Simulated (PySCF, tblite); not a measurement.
# C4H8Se2Si: geometry, infrared bands and NMR shifts

Aim: predict the infrared bands and NMR shifts of C4H8Se2Si (`C#CC[Se][Se][SiH2]C`).

The runs use tblite 0.8.0 and PySCF 2.14.0, with density-fitted response routines of our own; the level of theory stands in each step. All values are computed, except where a source is named. Atoms are numbered from 0 throughout.

## Step 1: The starting structure

15 atoms, charge 0, multiplicity 1; geometry from: force field or distance geometry start.

Bonds of the start (Å): C0–C1 1.23, C1–C2 1.47, C2–Se3 1.95, Se3–Se4 2.39, Se4–Si5 2.28, Si5–C6 1.87, C0–H7 1.07, C2–H8 1.11, C2–H9 1.10, Si5–H10 1.46, Si5–H11 1.46, C6–H12 1.10, C6–H13 1.13, C6–H14 1.11.

## Step 2: Relaxing the molecule with GFN2-xTB

Job settings and geometry (Å):

```
{"job": {"kind": "relax", "xc": "GFN2-xTB", "basis": "xTB"}, "charge": 0, "multiplicity": 1}
C      1.637600     0.701200     2.280900
C      2.123900     0.380900     1.200500
C      2.717600    -0.035500    -0.073100
Se     1.356800    -0.933800    -1.147300
Se    -0.263900    -1.787900     0.385200
Si    -2.187100    -0.614100     0.007000
C     -1.893200     0.513900    -1.455300
H      1.216300     0.981800     3.220500
H      3.556700    -0.734400     0.115400
H      3.022400     0.845400    -0.658600
H     -2.622900     0.136800     1.187000
H     -3.214300    -1.578300    -0.380400
H     -1.613200     1.491700    -1.048500
H     -1.044600     0.112700    -2.076500
H     -2.796600     0.527600    -2.095700
```

On the command line:

```bash
$ OMP_NUM_THREADS=1 python probes_run.py task.json out
```

This one command runs all jobs of the session in turn.

Log:

```text
step      E/eV     max force
  0    -562.78342    2.445
  1    -562.79124    5.872
  2    -562.96568    0.573
  3    -562.99464    0.437
  4    -563.01979    0.355
  5    -563.03037    0.293
  6    -563.04191    0.231
  7    -563.04741    0.188
  8    -563.05312    0.228
  9    -563.05917    0.235
 10    -563.06516    0.196
 11    -563.06933    0.194
 12    -563.07223    0.137
 13    -563.07437    0.166
 14    -563.07613    0.123
 15    -563.07764    0.138
 16    -563.07901    0.139
 17    -563.08035    0.102
 18    -563.08159    0.096
 19    -563.08256    0.105
 20    -563.08343    0.100
 21    -563.08451    0.088
 22    -563.08579    0.098
 23    -563.08691    0.102
 24    -563.08772    0.075
 25    -563.08840    0.068
 26    -563.08911    0.064
 27    -563.08977    0.075
 28    -563.09020    0.066
 29    -563.09046    0.039
 30    -563.09070    0.046
 31    -563.09106    0.061
 32    -563.09159    0.086
 33    -563.09233    0.101
 34    -563.09329    0.083
 35    -563.09440    0.091
 36    -563.09556    0.078
 37    -563.09669    0.090
 38    -563.09788    0.084
 39    -563.09926    0.093
 40    -563.10095    0.096
 41    -563.10300    0.101
 42    -563.10518    0.112
 43    -563.10718    0.114
 44    -563.10905    0.125
 45    -563.10614    0.433
 46    -563.11250    0.169
 47    -563.11424    0.110
 48    -563.11823    0.129
 49    -563.12061    0.138
 50    -563.12354    0.155
 51    -563.12696    0.158
 52    -563.12936    0.215
 53    -563.13454    0.148
 54    -563.13826    0.166
 55    -563.14315    0.169
 56    -563.14719    0.170
 57    -563.15183    0.202
 58    -563.15425    0.153
 59    -563.15774    0.155
 60    -563.16038    0.144
 61    -563.16307    0.124
 62    -563.16472    0.085
 63    -563.16579    0.087
 64    -563.16647    0.057
 65    -563.16713    0.057
 66    -563.16779    0.061
 67    -563.16831    0.092
 68    -563.16888    0.063
 69    -563.16943    0.050
 70    -563.16996    0.057
 71    -563.17079    0.073
 72    -563.17203    0.084
 73    -563.17345    0.097
 74    -563.17484    0.075
 75    -563.17592    0.069
 76    -563.17673    0.072
 77    -563.17705    0.083
 78    -563.17788    0.058
 79    -563.17834    0.059
 80    -563.17895    0.049
 81    -563.17920    0.047
 82    -563.17966    0.043
 83    -563.17994    0.033
 84    -563.18021    0.038
 85    -563.18048    0.043
 86    -563.18080    0.039
 87    -563.18114    0.037
 88    -563.18145    0.042
 89    -563.18168    0.039
 90    -563.18187    0.049
 91    -563.18211    0.039
 92    -563.18249    0.060
 93    -563.18301    0.075
 94    -563.18356    0.054
 95    -563.18388    0.047
 96    -563.18414    0.056
 97    -563.18453    0.053
 98    -563.18515    0.074
 99    -563.18595    0.066
100    -563.18671    0.070
101    -563.18731    0.077
102    -563.18791    0.066
103    -563.18874    0.078
104    -563.18959    0.057
105    -563.19013    0.082
106    -563.19013    0.195
107    -563.19066    0.058
108    -563.19088    0.128
109    -563.19143    0.124
110    -563.19217    0.098
111    -563.19252    0.033
112    -563.19268    0.028
113    -563.19295    0.031
114    -563.19318    0.039
115    -563.19353    0.043
116    -563.19383    0.045
117    -563.19418    0.047
118    -563.19458    0.055
119    -563.19510    0.053
120    -563.19568    0.056
121    -563.19622    0.057
122    -563.19670    0.056
123    -563.19717    0.047
124    -563.19766    0.044
125    -563.19808    0.072
126    -563.19821    0.097
127    -563.19873    0.074
128    -563.19905    0.043
129    -563.19943    0.032
130    -563.19960    0.042
131    -563.19983    0.071
132    -563.19999    0.073
133    -563.20033    0.050
134    -563.20070    0.033
135    -563.20097    0.032
136    -563.20109    0.028
137    -563.20117    0.042
138    -563.20124    0.019
139    -563.20130    0.027
140    -563.20133    0.010
141    -563.20135    0.011
142    -563.20137    0.010
```

The steps of the relaxation: (not every step is listed)

| step | energy from step 0 (eV) | largest force (eV/Å) |
| --- | --- | --- |
| 0 | 0.0000 | 2.4448 |
| 1 | -0.0078 | 5.8725 |
| 2 | -0.1823 | 0.5728 |
| 3 | -0.2112 | 0.4371 |
| 4 | -0.2364 | 0.3554 |
| 5 | -0.2469 | 0.2934 |
| 6 | -0.2585 | 0.2312 |
| 7 | -0.2640 | 0.1882 |
| 8 | -0.2697 | 0.2281 |
| 20 | -0.3000 | 0.1000 |
| 32 | -0.3082 | 0.0856 |
| 44 | -0.3256 | 0.1245 |
| 56 | -0.3638 | 0.1701 |
| 68 | -0.3855 | 0.0628 |
| 80 | -0.3955 | 0.0488 |
| 92 | -0.3991 | 0.0596 |
| 104 | -0.4062 | 0.0569 |
| 116 | -0.4104 | 0.0452 |
| 128 | -0.4156 | 0.0427 |
| 137 | -0.4178 | 0.0424 |
| 138 | -0.4178 | 0.0188 |
| 139 | -0.4179 | 0.0269 |
| 140 | -0.4179 | 0.0099 |
| 141 | -0.4179 | 0.0110 |
| 142 | -0.4180 | 0.0096 |

Distances of close pairs at the start and the end, largest changes first:

| bond | before (Å) | after (Å) | change (Å) |
| --- | --- | --- | --- |
| Se3–Se4 | 2.388 | 2.304 | -0.085 |
| C2–Se3 | 1.953 | 2.010 | +0.057 |
| Se4–Si5 | 2.285 | 2.331 | +0.046 |
| C6–H13 | 1.126 | 1.087 | -0.038 |
| C1–C2 | 1.466 | 1.433 | -0.033 |
| C0–C1 | 1.227 | 1.199 | -0.029 |
| Si5–C6 | 1.870 | 1.894 | +0.024 |
| C6–H14 | 1.107 | 1.085 | -0.022 |

The end geometry stands in the next job.

## Step 3: Vibrational analysis with GFN2-xTB

Job settings and geometry (Å):

```
{"job": {"kind": "ir", "xc": "GFN2-xTB", "basis": "xTB"}, "charge": 0, "multiplicity": 1}
C      1.050008     1.311311     1.732662
C      1.755489     0.617266     1.056389
C      2.540905    -0.222696     0.202023
Se     1.556900    -0.694603    -1.485559
Se     0.049416    -2.227374    -0.658132
Si    -1.745952    -0.882183    -0.026115
C     -1.865907     0.606313    -1.191261
H      0.468796     1.926535     2.352354
H      2.793965    -1.166361     0.689554
H      3.446762     0.287522    -0.132823
H     -1.515015    -0.483672     1.362532
H     -2.878835    -1.797635    -0.146358
H     -0.969484     1.218842    -1.127364
H     -1.973436     0.284498    -2.224455
H     -2.718027     1.230226    -0.942324
```

Log:

```text
mode    cm-1     km/mol
  1     -13.5      0.36
  2      29.7      0.92
  3      61.8      0.59
  4      86.6      0.40
  5     114.4      0.22
  6     124.8      0.51
  7     155.3      0.36
  8     162.6      1.87
  9     264.2      0.82
 10     288.9      0.71
 11     319.1     20.02
 12     358.9      4.53
 13     433.0     32.76
 14     521.3     23.90
 15     556.3      3.46
 16     634.5     22.70
 17     650.4    240.02
 18     665.1     14.91
 19     741.7    140.34
 20     762.2    132.32
 21     788.3     16.71
 22     821.0     81.17
 23     825.9    249.83
 24    1001.0      3.27
 25    1085.9      2.11
 26    1141.8      6.91
 27    1355.8     14.98
 28    1377.8      6.08
 29    1461.1      1.08
 30    1465.6      2.53
 31    2255.8    211.37
 32    2269.9    184.17
 33    2271.6     51.05
 34    2947.7      7.75
 35    2948.7      7.87
 36    3023.9     17.44
 37    3026.4     12.60
 38    3050.3     15.09
 39    3396.2      7.28
```

The strongest bands and the atoms that carry them (share of the mass-weighted mode):

| cm⁻¹ | km/mol | atoms |
| --- | --- | --- |
| 650 | 240.0 | H11 42 %, H10 42 % |
| 742 | 140.3 | H11 36 %, H10 34 %, C6 17 % |
| 762 | 132.3 | Si5 33 %, C6 32 %, H11 13 %, H10 12 % |
| 821 | 81.2 | H12 40 %, H13 27 %, C6 17 % |
| 826 | 249.8 | H14 41 %, H13 21 %, C6 16 % |
| 2256 | 211.4 | H10 95 % |
| 2270 | 184.2 | H11 79 % |
| 2272 | 51.0 | C1 48 %, C0 26 %, H11 17 % |

## Step 4: Nuclear shieldings: PBE0/pcSseg-1

Same as in step 3 but for these lines:

```diff
@@ -1,2 +1,2 @@
-{"job": {"kind": "ir", "xc": "GFN2-xTB", "basis": "xTB"}, "charge": 0, "multiplicity": 1}
+{"job": {"kind": "nmr", "xc": "PBE0", "basis": "pcSseg-1"}, "charge": 0, "multiplicity": 1}
 C      1.050008     1.311311     1.732662
```

With the program's defaults for keys left out, this is: GIAO PBE0/pcSseg-1 NMR shielding, non-relativistic, gas phase.

Log:

```text
coarse grid: 61576 points
cycle   1  E = -5248.3191802174  dE = -1.404e+00  |g| = 1.021e+00  |ddm| = 4.007e+00
cycle   2  E = -5248.3205665133  dE = -1.386e-03  |g| = 6.971e-01  |ddm| = 1.015e+00
cycle   3  E = -5248.3769872396  dE = -5.642e-02  |g| = 1.975e-01  |ddm| = 6.381e-01
cycle   4  E = -5248.3836346107  dE = -6.647e-03  |g| = 1.052e-01  |ddm| = 2.415e-01
cycle   5  E = -5248.3862900744  dE = -2.655e-03  |g| = 2.182e-02  |ddm| = 8.491e-02
cycle   6  E = -5248.3864096903  dE = -1.196e-04  |g| = 3.770e-03  |ddm| = 2.346e-02
cycle   7  E = -5248.3864132634  dE = -3.573e-06  |g| = 1.292e-03  |ddm| = 5.407e-03
final grid: 125888 points
cycle   8  E = -5248.3863647703  dE =  2.797e-07  |g| = 1.771e-03  |ddm| = 3.622e-03
cycle   9  E = -5248.3863638470  dE =  9.233e-07  |g| = 2.640e-03  |ddm| = 4.655e-03
cycle  10  E = -5248.3863655425  dE = -1.695e-06  |g| = 2.888e-04  |ddm| = 2.860e-03
cycle  11  E = -5248.3863655610  dE = -1.850e-08  |g| = 7.291e-05  |ddm| = 2.378e-04
cycle  12  E = -5248.3863655623  dE = -1.310e-09  |g| = 8.534e-06  |ddm| = 6.494e-05
cycle  13  E = -5248.3863655623  dE = -1.637e-11  |g| = 2.869e-06  |ddm| = 1.329e-05
converged SCF energy = -5248.3863655623

GIAO shielding tensors (ppm)
atom      isotropic    diamagn.    paramagn.     s11        s22        s33       span
  0 C      105.222     258.108    -152.886     33.768     44.951    236.948    203.180
  1 C       96.893     264.592    -167.699    -12.634      9.790    293.522    306.156
  2 C      154.276     251.328     -97.052    133.072    151.553    178.203     45.131
  3 Se    1365.060    2999.603   -1634.542    982.607   1123.851   1988.723   1006.115
  4 Se    1795.449    3000.198   -1204.750   1397.016   1608.269   2381.062    984.046
  5 Si     372.199     879.147    -506.948    319.303    383.916    413.379     94.076
  6 C      190.980     253.735     -62.754    179.438    195.884    197.619     18.181
  7 H       30.003      34.424      -4.421     24.636     25.868     39.506     14.869
  8 H       28.338      29.003      -0.665     22.799     27.558     34.657     11.858
  9 H       28.718      28.096       0.621     21.952     26.473     37.728     15.776
 10 H       26.082      29.974      -3.893     21.747     24.901     31.598      9.852
 11 H       26.813      28.418      -1.606     22.383     24.456     33.599     11.216
 12 H       30.049      32.755      -2.705     23.853     30.525     35.770     11.916
 13 H       31.347      29.669       1.678     26.394     29.339     38.308     11.914
 14 H       31.298      29.263       2.035     26.536     27.123     40.236     13.700
```

Run time: 81 s. Hardware: 1 thread of Arm Neoverse N1, shared host; peak memory 1.1 GiB.

The references, computed at this level on geometries of the same kind, shield at (ppm): ¹H TMS 31.72, ¹³C TMS 186.9, ²⁹Si TMS 349.2, ⁷⁷Se Me2Se 1758. Their shielding less the atom's gives the shift. The references are single molecules in the gas phase. Atoms listed in one row are averaged.

```csv
atoms,environment,σ (ppm),δ (ppm)
C1,alkyne carbon,96.9,90.0
C0,terminal alkyne carbon,105.2,81.7
C2,propargylic sp3 CH2 bonded to Se,154.3,32.6
C6,methyl carbon bonded to Si,191.0,-4.1
"H10, H11","hydrogen on a silicon bonded to C, Se",26.45,5.27
"H8, H9",hydrogen on a propargylic sp3 CH2 bonded to Se,28.53,3.19
H7,hydrogen on a terminal alkyne carbon,30.00,1.71
"H12, H13, H14",hydrogen on a methyl carbon bonded to Si,30.90,0.82
Se3,"selenium bonded to C, Se",1365,393
Se4,"selenium bonded to Se, Si",1795,-37
Si5,"silicon bonded to C, Se, 2 H",372.2,-23.0
```

Charges from the same density, by scheme (e):

```csv
atoms,Mulliken,IAO,Hirshfeld,ESP fit
C0,-0.32,-0.24,-0.11,-0.53
C1,0.20,-0.03,-0.05,0.17
C2,-0.25,-0.38,-0.08,-0.41
Se3,-0.06,0.07,0.05,-0.02
Se4,-0.34,-0.19,-0.08,-0.22
Si5,0.67,0.65,0.30,0.62
C6,-0.62,-0.71,-0.21,-0.71
```

Mayer bond orders: C0–C1 2.54, C1–C2 1.02, C2–Se3 1.01, Se3–Se4 1.12, Se4–Si5 0.85, Si5–C6 0.97.

## Step 5: Summary of results

| quantity | value |
| --- | --- |
| strongest single infrared mode (GFN2-xTB) | 826 cm⁻¹, 250 km/mol |
| zero-point energy (GFN2-xTB) | 62.1 kcal/mol |
| ¹³C shifts against TMS (PBE0/pcSseg-1) | 90.0, 81.7, 32.6, -4.1 ppm |
| ¹H shifts against TMS (PBE0/pcSseg-1, means over atoms taken as alike) | 5.27, 3.19, 1.71, 0.82 ppm |
| ⁷⁷Se shifts against Me2Se (PBE0/pcSseg-1) | 393, -37 ppm |
| ²⁹Si shifts against TMS (PBE0/pcSseg-1) | -23.0 ppm |

In words: Relaxing lowered the energy by 0.418 eV in 142 steps; the close pair that moved most is Se3–Se4, from 2.388 to 2.304 Å. The lowest mode is slightly imaginary (14i cm⁻¹), a soft motion within the noise of the Hessian, so the minimum is not strictly shown. The strongest single mode, at 826 cm⁻¹, is spread over several atoms, H14, H13, C6 among them. Unscaled tight-binding wavenumbers are off by several per cent, some by more. Its intensities can rank the bands wrongly. Spin-orbit coupling is left out, which matters for shieldings and couplings at and beside the heavy atoms.
